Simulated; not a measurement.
# SnF4: the cost of one run

Computed with an electronic-structure code (DFT PBE+D3(BJ), scalar-relativistic, plane waves, PAW, unless a step's input says otherwise).

**1. Starting point**

Symmetry: I4/mmm, No. 139, tetragonal system. The conventional cell has a = 4.050 Å, b = 4.050 Å, c = 7.930 Å, α = 90.00°, β = 90.00°, γ = 90.00°. Sn (site symmetry 4/mmm) is surrounded by 6 F at 1.88 to 2.02 Å. F (site symmetry 4mm) has 1 Sn at 1.88 Å as nearest neighbours. Around F (site symmetry mmm) lie 2 Sn at 2.02 Å.

As a file:

```cif
data_structure
_symmetry_space_group_name_H-M 'P 1'
_symmetry_Int_Tables_number 1
_cell_length_a 4.8911
_cell_length_b 4.8911
_cell_length_c 4.8911
_cell_angle_alpha 131.085
_cell_angle_beta 131.085
_cell_angle_gamma 71.679
_cell_volume 65.04
loop_
_atom_site_label
_atom_site_type_symbol
_atom_site_fract_x
_atom_site_fract_y
_atom_site_fract_z
_atom_site_occupancy
Sn1 Sn 0.00000 0.00000 0.00000 1
F1 F 0.23700 0.23700 0.00000 1
F2 F 0.76300 0.76300 0.00000 1
F3 F 0.50000 0.00000 0.50000 1
F4 F 0.00000 0.50000 0.50000 1
```

Source of the structure: the Crystallography Open Database.

**2. Quick check of gap, pressure and forces**

File input.yaml:

```yaml
crystal:
  lattice:
    - [-2.025, 2.025, 3.965]
    - [2.025, -2.025, 3.965]
    - [2.025, 2.025, -3.965]
  atoms:
    - { symbol: Sn, position: [0.0, 0.0, 0.0] }
    - { symbol: F, position: [0.237, 0.237, 0.0] }
    - { symbol: F, position: [0.763, 0.763, 0.0] }
    - { symbol: F, position: [0.5, 0.0, 0.5] }
    - { symbol: F, position: [0.0, 0.5, 0.5] }
basis:
  ecutwfc: 420
kpoints:
  mp_grid: { grid: [6, 6, 6] }
hamiltonian:
  xc: pbe
  dispersion: d3bj
scf:
  occupations: { method: gaussian, width: 0.1 }
output:
  forces: true
  stress: true
  eigenvalues: true
```

**Question.** How long does this run take on 1 thread of an x86-64 CPU, shared host, and how much memory does it need?

About 2.1 s, with a peak of 0.42 GiB.
